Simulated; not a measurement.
**Be2ZnTe3: from a guess to a relaxed structure**

Where does this trial cell of Be2ZnTe3 go when cell and atoms are let free?

Method: DFT PBE, scalar-relativistic, plane waves, PAW.

## (1) The structure to begin with

The structure is trigonal, space group P3m1 (No. 156). The conventional cell has a = 3.971 Å, b = 3.971 Å, c = 9.727 Å, α = 90.00°, β = 90.00°, γ = 120.00°. Be (site symmetry 3m) is surrounded by 4 Te at 2.43 Å. Zn (site symmetry 3m) is surrounded by 4 Te at 2.43 Å. Te (site symmetry 3m) has 4 Be at 2.43 Å as nearest neighbours. Te (site symmetry 3m) is surrounded by 3 Be at 2.43 Å and 1 Zn at 2.43 Å. Te (site symmetry 3m) is surrounded by 3 Zn at 2.43 Å and 1 Be at 2.43 Å.

As a file:

```
Be Zn Te
1.0
     3.97116    0.00000    0.00000
    -1.98558    3.43913    0.00000
     0.00000    0.00000    9.72732
Be Zn Te
2 1 3
Direct
  0.00000 0.00000 0.00000
  0.33333 0.66667 0.66667
  0.66667 0.33333 0.33333
  0.33333 0.66667 0.91667
  0.66667 0.33333 0.58333
  0.00000 0.00000 0.25000
```

The start is an ordering of an alloy on its end members' structure types: elements ordered on the sites of the BeTe type, Be/Zn on Be (P3m1, No. 156).

## (2) A first look at the guess

Input file input.yaml:

```yaml
crystal:
  lattice:
    - [3.97116304, 0.0, 0.0]
    - [-1.98558152, 3.43912808, 0.0]
    - [0.0, 0.0, 9.72732314]
  atoms:
    - { symbol: Be, position: [0.0, 0.0, 0.0] }
    - { symbol: Be, position: [0.33333333, 0.66666667, 0.66666667] }
    - { symbol: Zn, position: [0.66666667, 0.33333333, 0.33333333] }
    - { symbol: Te, position: [0.33333333, 0.66666667, 0.91666667] }
    - { symbol: Te, position: [0.66666667, 0.33333333, 0.58333333] }
    - { symbol: Te, position: [0.0, 0.0, 0.25] }
basis:
  ecutwfc: 420
kpoints:
  mp_grid: { grid: [6, 6, 2] }
hamiltonian:
  xc: pbe
scf:
  occupations: { method: gaussian, width: 0.1 }
  lower_state_search: "off"
output:
  forces: true
  stress: true
  eigenvalues: true
```

Launch:

```sh
> dft run input.yaml --threads 1 --pin off --max-ram 2560MiB --backend cpu --events-out ev --progress --plain --runs-dir out
```

Output, cut to the lines that bear on the results:

```text
Warning: RAYON_NUM_THREADS=1 ignored (pool sized by the plan → 1); use --threads N
[...]
Pseudopotentials: kind: paw
Pseudopotential: Be, paw, valence charge 2, recommended cutoff 420 eV (normal), Be.paw
Pseudopotential: Zn, paw, valence charge 12, recommended cutoff 420 eV (normal), Zn.paw
Pseudopotential: Te, paw, valence charge 16, recommended cutoff 420 eV (normal), Te.paw
Functional definition: PBE
[...]
Crystal: 6 atoms, lattice volume = 132.849 Å³
Basis set: ecut = 420 eV, 2625 PW (Γ), exchange–correlation on 54×54×144 points (8 copies of the dense FFT grid, shifted against one another)
Bands: 39, of which v1, the nominal top of the filled ones, is band 32 counted from 1 (31 counted from 0)
Symmetry: 6 space group operations
Space group: P3m1 (ITA 156), of the structure as read, at distance tolerance 5.1e-5 Å
k-points: 14 of 72 (time reversal used)
[...]
SCF iter   1: F=—  HF=-24445.950663 eV  |F-HF|=—  |Δ(HF+E_count)|=         —  Δρ=8.26e-4  dr2=2.02e-3  ethr=1.77e-3  ⟨swp⟩=9.1  Hψ=2650  notcnv=0
[...]
SCF iter   7: F=-24445.950479 eV  HF=-24445.950479 eV  |F-HF|=5.07e-8  |Δ(HF+E_count)|=   4.31e-7  Δρ=5.95e-6  dr2=6.49e-8  ethr=1.56e-10  ⟨swp⟩=6.2  Hψ=2620  notcnv=0
[...]
SCF converged after 7 iterations
Free energy (F): -24445.950479 eV
[...]
E sigma→0 (E₀):  -24445.950479 eV
Fermi energy:    9.615890 eV
[...]
--- Forces (eV/Å), atoms counted from 1 ---
  atom   1  Be     0.00000000    -0.00000000     0.00548493
  atom   2  Be     0.00000000    -0.00000000     0.06758106
  atom   3  Zn     0.00000000    -0.00000000    -0.05887618
  atom   4  Te    -0.00000000    -0.00000000     0.00373600
  atom   5  Te     0.00000000    -0.00000000     1.81023519
  atom   6  Te     0.00000000     0.00000000    -1.82815920
[...]
--- Stress (GPa, compression-positive) ---
        9.126806       0.000000       0.000000
        0.000000       9.126806       0.000000
        0.000000       0.000000       8.890467
  P = ⅓ Tr σ = 9.0480 GPa (90.480 kbar)
--- Band table (eV; the first three rows and the last of 14) ---
[...]
```

Run time: 15 s. Hardware: 1 thread of Intel Xeon at 2.50GHz (Skylake/Cascade Lake), shared host; peak memory 0.38 GiB.

The probe gives pressure 9.0 GPa, largest force 1.83 eV/Å, gap on this mesh 1.77 eV. A cheap, loose relaxation comes first.

## (3) Coarse relaxation

input.yaml: that of step 2 with these lines changed.

```diff
@@ -25 +25,6 @@
   eigenvalues: true
+relax:
+  adjacent_minimum: "off"
+  f_tol: 0.04
+  max_steps: 70
+  cell: { stress_tol: 0.4 }
```

Launch:

```sh
> dft run input.yaml --threads 1 --pin off --max-ram 2560MiB --backend cpu --events-out ev --progress --plain --runs-dir out
```

Output:

```text
Warning: RAYON_NUM_THREADS=1 ignored (pool sized by the plan → 1); use --threads N
Engine: dft, x86_64-unknown-linux-gnu
[... 5 set-up lines as earlier in the session ...]
  parameter kappa = 0.804
  parameter beta = 0.06672455060314922
  exchange = pbe_x(kappa = kappa, mu = beta*pi^2/3)
  correlation = pbe_c(beta = beta)
Crystal: 6 atoms, lattice volume = 132.849 Å³
Basis set: ecut = 420 eV, 2625 PW (Γ), exchange–correlation on 54×54×144 points (8 copies of the dense FFT grid, shifted against one another)
Bands: 39, of which v1, the nominal top of the filled ones, is band 32 counted from 1 (31 counted from 0)
[... 2 set-up lines as earlier in the session ...]
k-points: 14 of 72 (time reversal used)
Non-local potential: Be, projectors of the file, l = 0: 2, l = 1: 2, l = 2: 1
Non-local potential: Zn, projectors of the file, l = 0: 2, l = 1: 2, l = 2: 3, l = 3: 1
Non-local potential: Te, projectors of the file, l = 0: 2, l = 1: 2, l = 2: 2, l = 3: 2
PAW form: soft (Blöchl's): semilocal exchange-correlation on the pseudo side does not see the compensation charge
PAW one-centre angular grid: Be, 110 points (default); XC on 64 Gauss nodes
PAW one-centre angular grid: Zn, 590 points (default); XC on 64 Gauss nodes
PAW one-centre angular grid: Te, 590 points (default); XC on 64 Gauss nodes
Initial density: superposition of atomic densities (neutral atoms: chi_scale 0, normalization atom), corrected by the library's trained network
Initial wavefunctions: pseudopotential atomic-orbital guess
Functional: x = pbe(κ = 0.804, μ = 0.2195149727645171), c = pbe(β = 0.06672455060314922)
SCF iter   1: F=—  HF=-24445.950662 eV  |F-HF|=—  |Δ(HF+E_count)|=         —  Δρ=8.26e-4  dr2=2.02e-3  ethr=1.77e-3  ⟨swp⟩=9.1  Hψ=2650  notcnv=0
preconditioner: auto → Resta (q_TF=auto, 2.416 Å⁻¹)  ε∞=4.5  [insulator: Δε(μ)=1.764 eV  Ē_g=10.014 eV  σ=0.100 eV  W_gap=1.00  n_scr=36 (ndim 8)  ℏωp=18.8 eV  f_vac=0.018  D(μ)=0.00/eV (n_scr^D=0)  ε∞_Penn≈4.5]
SCF iter   2: F=—  HF=-24445.950643 eV  |F-HF|=—  |Δ(HF+E_count)|=   1.97e-5  Δρ=4.84e-4  dr2=8.61e-4  ethr=3.16e-6  ⟨swp⟩=3.0  Hψ=1148  notcnv=0
SCF iter   3: F=—  HF=-24445.950513 eV  |F-HF|=—  |Δ(HF+E_count)|=   1.30e-4  Δρ=2.59e-4  dr2=1.91e-4  ethr=1.34e-6  ⟨swp⟩=2.2  Hψ=630  notcnv=0
SCF iter   4: F=—  HF=-24445.950528 eV  |F-HF|=—  |Δ(HF+E_count)|=   1.48e-5  Δρ=9.94e-5  dr2=1.31e-5  ethr=2.98e-7  ⟨swp⟩=2.2  Hψ=757  notcnv=0
SCF iter   5: F=—  HF=-24445.950480 eV  |F-HF|=—  |Δ(HF+E_count)|=   4.75e-5  Δρ=8.23e-5  dr2=6.49e-6  ethr=2.05e-8  ⟨swp⟩=2.0  Hψ=758  notcnv=0
SCF iter   6: F=—  HF=-24445.950478 eV  |F-HF|=—  |Δ(HF+E_count)|=   1.85e-6  Δρ=1.78e-5  dr2=6.91e-7  ethr=1.01e-8  ⟨swp⟩=2.0  Hψ=722  notcnv=0
SCF iter   7: F=-24445.950479 eV  HF=-24445.950479 eV  |F-HF|=5.02e-8  |Δ(HF+E_count)|=   4.30e-7  Δρ=6.06e-6  dr2=6.68e-8  ethr=1.56e-10  ⟨swp⟩=7.9  Hψ=2769  notcnv=0
SCF 1 converged in 7 iterations: F = -24445.950479 eV  dr2 = 6.68e-8
relax step   1: F+E_penalty+E_count = -24445.95047885 eV  Δ(F+E_penalty+E_count) = +0.000e0 eV  max|allowed force component| = 1.828e0 eV/Å  Δτ_max = 0.0000 Å  P = +9.048 GPa  Ω = 132.849 Å³  (7 SCF iters, dr2 threshold 1.00e-7 eV, accepted)
Crystal: 6 atoms, lattice volume = 150.349 Å³
Basis set: ecut = 420 eV, 2919 PW (Γ), exchange–correlation on 54×54×144 points (8 copies of the dense FFT grid, shifted against one another)
Initial density: handed on by an earlier stage of this run
Initial wavefunctions: those handed on with the density
iter 1 solved again at ethr=2.84e-4 eV; its pass at ethr=3.10e-3 eV (dr2=1.82e-1 eV) is discarded
SCF iter   1: F=—  HF=-24446.622045 eV  |F-HF|=—  |Δ(HF+E_count)|=         —  Δρ=1.03e-2  dr2=1.81e-1  ethr=2.84e-4  ⟨swp⟩=1.1  Hψ=3102  notcnv=0
preconditioner: auto → Resta (q_TF=auto, 2.366 Å⁻¹)  ε∞=4.5  [insulator: Δε(μ)=2.047 eV  Ē_g=9.455 eV  σ=0.100 eV  W_gap=1.00  n_scr=36 (ndim 8)  ℏωp=17.7 eV  f_vac=0.061  D(μ)=0.00/eV (n_scr^D=0)  ε∞_Penn≈4.5]
SCF iter   2: F=—  HF=-24446.593523 eV  |F-HF|=—  |Δ(HF+E_count)|=   2.85e-2  Δρ=4.87e-3  dr2=4.85e-2  ethr=2.83e-4  ⟨swp⟩=2.0  Hψ=831  notcnv=0
SCF iter   3: F=—  HF=-24446.592942 eV  |F-HF|=—  |Δ(HF+E_count)|=   5.80e-4  Δρ=3.72e-3  dr2=1.41e-2  ethr=7.58e-5  ⟨swp⟩=2.0  Hψ=860  notcnv=0
SCF iter   4: F=—  HF=-24446.588274 eV  |F-HF|=—  |Δ(HF+E_count)|=   4.67e-3  Δρ=8.42e-4  dr2=1.64e-3  ethr=2.21e-5  ⟨swp⟩=2.0  Hψ=722  notcnv=0
SCF iter   5: F=—  HF=-24446.589070 eV  |F-HF|=—  |Δ(HF+E_count)|=   7.95e-4  Δρ=2.40e-4  dr2=1.49e-4  ethr=2.57e-6  ⟨swp⟩=2.0  Hψ=892  notcnv=0  defer=16
SCF iter   6: F=—  HF=-24446.589221 eV  |F-HF|=—  |Δ(HF+E_count)|=   1.52e-4  Δρ=6.70e-5  dr2=7.81e-6  ethr=2.33e-7  ⟨swp⟩=2.0  Hψ=758  notcnv=0  defer=16
SCF iter   7: F=—  HF=-24446.589239 eV  |F-HF|=—  |Δ(HF+E_count)|=   1.73e-5  Δρ=2.10e-5  dr2=6.45e-7  ethr=1.22e-8  ⟨swp⟩=2.0  Hψ=828  notcnv=0  defer=16
SCF iter   8: F=-24446.589240 eV  HF=-24446.589240 eV  |F-HF|=3.93e-8  |Δ(HF+E_count)|=   9.61e-7  Δρ=4.41e-6  dr2=4.07e-8  ethr=9.37e-10  ⟨swp⟩=10.9  Hψ=2676  notcnv=0
SCF 2 converged in 8 iterations: F = -24446.589240 eV  dr2 = 4.07e-8
relax step   2: F+E_penalty+E_count = -24446.58923955 eV  Δ(F+E_penalty+E_count) = -6.388e-1 eV  max|allowed force component| = 2.586e-1 eV/Å  Δτ_max = 0.1837 Å  P = -0.320 GPa  Ω = 150.349 Å³  energy of the carried Pulay correction = -4.313e-3 eV  (8 SCF iters, dr2 threshold 6.00e-7 eV, accepted)
Crystal: 6 atoms, lattice volume = 151.664 Å³
Basis set: ecut = 420 eV, 2915 PW (Γ), exchange–correlation on 54×54×144 points (8 copies of the dense FFT grid, shifted against one another)
iter 1 solved again at ethr=1.45e-5 eV; its pass at ethr=3.10e-3 eV (dr2=9.29e-3 eV) is discarded
SCF iter   1: F=—  HF=-24446.603491 eV  |F-HF|=—  |Δ(HF+E_count)|=         —  Δρ=2.24e-3  dr2=9.42e-3  ethr=1.45e-5  ⟨swp⟩=1.1  Hψ=3118  notcnv=0
preconditioner: auto → Resta (q_TF=auto, 2.363 Å⁻¹)  ε∞=4.6  [insulator: Δε(μ)=1.868 eV  Ē_g=9.324 eV  σ=0.100 eV  W_gap=1.00  n_scr=36 (ndim 8)  ℏωp=17.6 eV  f_vac=0.036  D(μ)=0.00/eV (n_scr^D=0)  ε∞_Penn≈4.6]
SCF iter   2: F=—  HF=-24446.602349 eV  |F-HF|=—  |Δ(HF+E_count)|=   1.14e-3  Δρ=1.31e-3  dr2=3.26e-3  ethr=1.45e-5  ⟨swp⟩=1.4  Hψ=554  notcnv=0
SCF iter   3: F=—  HF=-24446.602249 eV  |F-HF|=—  |Δ(HF+E_count)|=   1.00e-4  Δρ=7.06e-4  dr2=5.10e-4  ethr=5.09e-6  ⟨swp⟩=2.0  Hψ=765  notcnv=0
SCF iter   4: F=—  HF=-24446.601985 eV  |F-HF|=—  |Δ(HF+E_count)|=   2.64e-4  Δρ=2.06e-4  dr2=7.39e-5  ethr=7.96e-7  ⟨swp⟩=3.0  Hψ=804  notcnv=0
SCF iter   5: F=—  HF=-24446.601952 eV  |F-HF|=—  |Δ(HF+E_count)|=   3.31e-5  Δρ=6.26e-5  dr2=8.30e-6  ethr=1.15e-7  ⟨swp⟩=2.0  Hψ=740  notcnv=0
SCF iter   6: F=-24446.601958 eV  HF=-24446.601957 eV  |F-HF|=7.10e-7  |Δ(HF+E_count)|=   4.95e-6  Δρ=1.73e-5  dr2=5.03e-7  ethr=9.37e-10  ⟨swp⟩=5.5  Hψ=2791  notcnv=0
SCF 3 converged in 6 iterations: F = -24446.601958 eV  dr2 = 5.03e-7
relax step   3: F+E_penalty+E_count = -24446.60195791 eV  Δ(F+E_penalty+E_count) = -1.272e-2 eV  max|allowed force component| = 2.497e-1 eV/Å  Δτ_max = 0.0736 Å  P = -0.669 GPa  Ω = 151.664 Å³  energy of the carried Pulay correction = -4.615e-3 eV  (6 SCF iters, dr2 threshold 6.00e-7 eV, accepted)
Crystal: 6 atoms, lattice volume = 149.840 Å³
Basis set: ecut = 420 eV, 2877 PW (Γ), exchange–correlation on 54×54×144 points (8 copies of the dense FFT grid, shifted against one another)
iter 1 solved again at ethr=4.10e-6 eV; its pass at ethr=3.10e-3 eV (dr2=2.62e-3 eV) is discarded
SCF iter   1: F=—  HF=-24446.616415 eV  |F-HF|=—  |Δ(HF+E_count)|=         —  Δρ=1.14e-3  dr2=2.86e-3  ethr=4.10e-6  ⟨swp⟩=2.0  Hψ=2884  notcnv=0
preconditioner: auto → Resta (q_TF=auto, 2.368 Å⁻¹)  ε∞=4.6  [insulator: Δε(μ)=1.883 eV  Ē_g=9.380 eV  σ=0.100 eV  W_gap=1.00  n_scr=36 (ndim 8)  ℏωp=17.7 eV  f_vac=0.033  D(μ)=0.00/eV (n_scr^D=0)  ε∞_Penn≈4.6]
SCF iter   2: F=—  HF=-24446.615873 eV  |F-HF|=—  |Δ(HF+E_count)|=   5.41e-4  Δρ=6.40e-4  dr2=9.03e-4  ethr=4.10e-6  ⟨swp⟩=2.0  Hψ=586  notcnv=0
SCF iter   3: F=—  HF=-24446.615728 eV  |F-HF|=—  |Δ(HF+E_count)|=   1.45e-4  Δρ=2.08e-4  dr2=6.24e-5  ethr=1.41e-6  ⟨swp⟩=2.0  Hψ=764  notcnv=0
SCF iter   4: F=—  HF=-24446.615700 eV  |F-HF|=—  |Δ(HF+E_count)|=   2.79e-5  Δρ=1.57e-4  dr2=2.79e-5  ethr=9.75e-8  ⟨swp⟩=3.1  Hψ=861  notcnv=0
SCF iter   5: F=—  HF=-24446.615695 eV  |F-HF|=—  |Δ(HF+E_count)|=   5.50e-6  Δρ=5.75e-5  dr2=5.12e-6  ethr=4.37e-8  ⟨swp⟩=2.1  Hψ=643  notcnv=0
SCF iter   6: F=-24446.615696 eV  HF=-24446.615696 eV  |F-HF|=1.65e-7  |Δ(HF+E_count)|=   5.87e-7  Δρ=1.38e-5  dr2=3.36e-7  ethr=9.37e-10  ⟨swp⟩=5.1  Hψ=2695  notcnv=0
SCF 4 converged in 6 iterations: F = -24446.615696 eV  dr2 = 3.36e-7
relax step   4: F+E_penalty+E_count = -24446.61569568 eV  Δ(F+E_penalty+E_count) = -1.374e-2 eV  max|allowed force component| = 3.187e-2 eV/Å  Δτ_max = 0.0306 Å  P = -0.098 GPa  Ω = 149.840 Å³  energy of the carried Pulay correction = -4.195e-3 eV  (6 SCF iters, dr2 threshold 6.00e-7 eV, accepted)
Basis set: ecut = 420 eV, 2877 PW (Γ), exchange–correlation on 60×60×144 points (8 copies of the dense FFT grid, shifted against one another)
Initial wavefunctions: pseudopotential atomic-orbital guess (no wavefunctions were taken with the density)
iter 1 solved again at ethr=2.08e-6 eV; its pass at ethr=3.10e-3 eV (dr2=1.33e-3 eV) is discarded
SCF iter   1: F=—  HF=-24446.609844 eV  |F-HF|=—  |Δ(HF+E_count)|=         —  Δρ=5.99e-4  dr2=1.76e-5  ethr=2.08e-6  ⟨swp⟩=3.0  Hψ=3712  notcnv=0
preconditioner: auto → Resta (q_TF=auto, 2.368 Å⁻¹)  ε∞=4.6  [insulator: Δε(μ)=1.879 eV  Ē_g=9.376 eV  σ=0.100 eV  W_gap=1.00  n_scr=36 (ndim 8)  ℏωp=17.7 eV  f_vac=0.033  D(μ)=0.00/eV (n_scr^D=0)  ε∞_Penn≈4.6]
SCF iter   2: F=—  HF=-24446.617154 eV  |F-HF|=—  |Δ(HF+E_count)|=   7.31e-3  Δρ=3.16e-4  dr2=1.13e-5  ethr=2.75e-8  ⟨swp⟩=2.2  Hψ=892  notcnv=0
SCF iter   3: F=—  HF=-24446.619351 eV  |F-HF|=—  |Δ(HF+E_count)|=   2.20e-3  Δρ=1.07e-4  dr2=6.37e-7  ethr=1.77e-8  ⟨swp⟩=2.0  Hψ=762  notcnv=0
SCF iter   4: F=—  HF=-24446.619659 eV  |F-HF|=—  |Δ(HF+E_count)|=   3.08e-4  Δρ=1.18e-5  dr2=7.07e-8  ethr=9.95e-10  ⟨swp⟩=2.0  Hψ=784  notcnv=0
SCF iter   5: F=—  HF=-24446.619660 eV  |F-HF|=—  |Δ(HF+E_count)|=   1.86e-6  Δρ=4.03e-6  dr2=1.54e-8  ethr=1.10e-10  ⟨swp⟩=2.4  Hψ=858  notcnv=0
SCF iter   6: F=—  HF=-24446.619661 eV  |F-HF|=—  |Δ(HF+E_count)|=   2.14e-7  Δρ=1.51e-6  dr2=4.18e-9  ethr=6.00e-12  ⟨swp⟩=6.4  Hψ=2141  notcnv=0
SCF iter   7: F=-24446.619661 eV  HF=-24446.619661 eV  |F-HF|=2.87e-10  |Δ(HF+E_count)|=   2.43e-8  Δρ=3.91e-7  dr2=4.85e-10  ethr=6.00e-12  ⟨swp⟩=4.0  Hψ=1666  notcnv=0
SCF 5 converged in 7 iterations: F = -24446.619661 eV  dr2 = 4.85e-10
relax step   5: F+E_penalty+E_count = -24446.61966060 eV  Δ(F+E_penalty+E_count) = -3.965e-3 eV  max|allowed force component| = 3.282e-2 eV/Å  Δτ_max = 0.0000 Å  P = -0.099 GPa  Ω = 149.840 Å³  stress off target by 1.13e-1 GPa  SCF on the basis re-selected at this cell (its energy is not comparable with the rows above)  (7 SCF iters)
basis re-selected at this cell: Δ(F+E_penalty+E_count) = -3.965e-3 eV, ΔP = -0.002 GPa vs the last step (what re-selecting the basis moved, of the pressure what is left beyond the Pulay correction that the steps carried, after the strain that the cell walked since its last selection, with what the two solves' SCF thresholds leave and, on support functions, any second-order correction that the steps lacked; it is no measure of the basis error at this ecutwfc). The dense FFT grid was sized anew with the basis: this SCF ran on 30×30×72 points, the steps before it on 27×27×72, so part of this shift can come from that change (see relax.cell in the input reference). This SCF's stress stands 1.13e-1 GPa from its target on what of the cell is left free (relax.cell.stress_tol is 4.00e-1 GPa) and its largest allowed force component is 3.28e-2 eV/Å (relax.f_tol is 4.00e-2 eV/Å): within both
SCF converged after 7 iterations
Free energy (F): -24446.619661 eV
Harris-Foulkes:  -24446.619661 eV  (|F-HF|=2.87e-10)
Internal energy: -24446.619661 eV  (E = F + TS)
E sigma→0 (E₀):  -24446.619661 eV
Fermi energy:    8.078056 eV
--- Per-component energies (eV) ---
  E_band       = -820.627810
  E_kinetic    = 708.985652
  E_local      = -6469.800877  (includes V_loc(G=0)·N_el)
  E_nonlocal   = -307.464695
  E_hartree    = 3596.335129
  E_xc         = -547.203024
  E_vxc        = -403.045938  (∫ρ·V_xc dr)
  E_paw        = -15935.311002  (= ΣΔE_a)
  E_vpaw       = -1541.971667  (= ΣTr[D̂ρ^β])
  E_aug_tail   = -0.000879  (compensation charges beyond the density's cutoff)
  E_ewald      = -5492.159965
  E_smearing   = -0.000000  (= −TS)
  E_closure    = 0.000000  (closes the sum)
  Σ components = -24446.619661   (vs F -24446.619661, Δ=0.00e0)
--- Forces (eV/Å), atoms counted from 1 ---
  atom   1  Be     0.00000000    -0.00000000     0.00059255
  atom   2  Be     0.00000000    -0.00000000    -0.00895113
  atom   3  Zn     0.00000000    -0.00000000     0.00118917
  atom   4  Te     0.00000000    -0.00000000    -0.00535580
  atom   5  Te    -0.00000000    -0.00000000    -0.02029278
  atom   6  Te    -0.00000000     0.00000000     0.03281821
  max |Σ_I F_I| component: 2.24e-7 eV/Å
--- Stress (GPa, compression-positive) ---
       -0.113221       0.000000      -0.000000
        0.000000      -0.113221      -0.000000
       -0.000000      -0.000000      -0.070906
  P = ⅓ Tr σ = -0.0991 GPa (-0.991 kbar)
--- Band table (eV; the first three rows and the last of 14) ---
  k-point 0: bands = ["-29.3328", "-29.3236", "-29.3236", "-29.3146", "-29.3146", "-29.2959", "-29.2959", "-29.2916", "-29.2839", "-29.2839", "-29.1090", "-29.1035", "-29.1035", "-29.0914", "-29.0914", "-5.0209", "-4.3280", "-4.1389", "0.1723", "0.1723", "0.2087", "0.3721", "0.3721", "2.5447", "2.8194", "5.8104", "5.8104", "6.2169", "6.2169", "6.8613", "7.1410", "7.1410", "9.4090", "9.5836", "9.7989", "10.6428", "10.6428", "10.9206", "11.3143"]
  k-point 1: bands = ["-29.3328", "-29.3236", "-29.3236", "-29.3146", "-29.3146", "-29.2959", "-29.2959", "-29.2916", "-29.2840", "-29.2840", "-29.1091", "-29.1035", "-29.1035", "-29.0914", "-29.0914", "-4.8590", "-4.7237", "-3.8761", "0.1723", "0.1723", "0.2553", "0.3721", "0.3721", "1.6424", "4.8257", "5.0979", "5.7548", "5.7548", "6.3643", "6.3643", "7.0134", "7.0134", "9.4765", "9.9006", "10.1520", "10.8857", "10.8857", "11.1919", "11.1919"]
  k-point 2: bands = ["-29.3325", "-29.3237", "-29.3235", "-29.3146", "-29.3140", "-29.2958", "-29.2952", "-29.2912", "-29.2841", "-29.2839", "-29.1087", "-29.1036", "-29.1033", "-29.0914", "-29.0909", "-4.8227", "-4.1727", "-3.9951", "0.1839", "0.1910", "0.2346", "0.3648", "0.3735", "2.6080", "2.9278", "4.5782", "5.1168", "5.3269", "5.5287", "6.0001", "6.6074", "6.7318", "10.0313", "10.1015", "10.3734", "11.1429", "11.2880", "11.5712", "11.7806"]
  k-point 13: bands = ["-29.3312", "-29.3238", "-29.3238", "-29.3132", "-29.3129", "-29.2944", "-29.2940", "-29.2899", "-29.2844", "-29.2843", "-29.1074", "-29.1037", "-29.1033", "-29.0903", "-29.0902", "-3.6250", "-3.6141", "-3.6034", "0.2030", "0.3317", "0.3381", "0.3601", "0.5570", "2.0524", "2.3583", "2.3914", "3.5841", "3.6911", "4.0887", "4.7427", "4.7940", "4.8498", "10.7377", "11.3621", "11.4342", "11.5065", "11.5889", "11.6209", "13.3057"]
--- Relaxed structure (4 steps of the walk, 4 accepted, 1 SCFs on fresh bases) ---
  F+E_penalty+E_count = -24446.61966060 eV   max|allowed force component| = 3.282e-2 eV/Å   (the final SCF, on the basis selected at the relaxed cell)
  cell:  # Å, volume = 149.8397 Å³
    - [4.130014385055738, 0.0, -1.9985290708776732e-33]
    - [-2.065007192527869, 3.5766973754534357, -1.5616194142146215e-32]
    - [-4.8953764596813015e-33, -4.69956140129405e-32, 10.143621327110537]
  atoms:
    - { symbol: Be, position: [8.889146238113809e-34, 1.384457542585393e-33, -0.007559607906459335] }
    - { symbol: Be, position: [0.3333333333333333, 0.6666666666666666, 0.6741807229954855] }
    - { symbol: Zn, position: [0.6666666666666666, 0.3333333333333333, 0.3361693568643391] }
    - { symbol: Te, position: [0.3333333333333333, 0.6666666666666666, 0.9161364618616205] }
    - { symbol: Te, position: [0.6666666666666666, 0.3333333333333333, 0.5980548157655782] }
    - { symbol: Te, position: [6.996143365681377e-33, 1.3760574631135263e-32, 0.23301825041943627] }
```

It took 99 s on 1 thread of Intel Xeon at 2.50GHz (Skylake/Cascade Lake), shared host; peak memory 0.43 GiB.

The steps of the relaxation:

| step | energy from step 1 (eV/cell) | largest force component (eV/Å) | pressure (GPa) | volume (Å³) |
| --- | --- | --- | --- | --- |
| 1 | 0.0000 | 1.8282 | 9.05 | 132.85 |
| 2 | -0.6388 | 0.2586 | -0.32 | 150.35 |
| 3 | -0.6515 | 0.2497 | -0.67 | 151.66 |
| 4 | -0.6652 | 0.0319 | -0.10 | 149.84 |
| 5 | -0.6692 | 0.0328 | -0.10 | 149.84 |

Step 1 is the start. Step 5 repeats the geometry before it on a plane-wave basis chosen anew for that cell, so its energy need not be comparable with the rows above.

|  | before | after | change |
| --- | --- | --- | --- |
| a (Å) | 3.971 | 4.130 | +4.0 % |
| b (Å) | 3.971 | 4.130 | +4.0 % |
| c (Å) | 9.727 | 10.144 | +4.3 % |
| volume (Å³/atom) | 22.14 | 24.97 | +12.8 % |
| shortest distance (Å) | 2.432 | 2.440 | +0.3 % |
| space group (0.01 Å) | P3m1 | P3m1 | same |

The run keeps the 6 symmetry operations of the start, so it could not have lowered the symmetry.

[end of part 1 of 2]
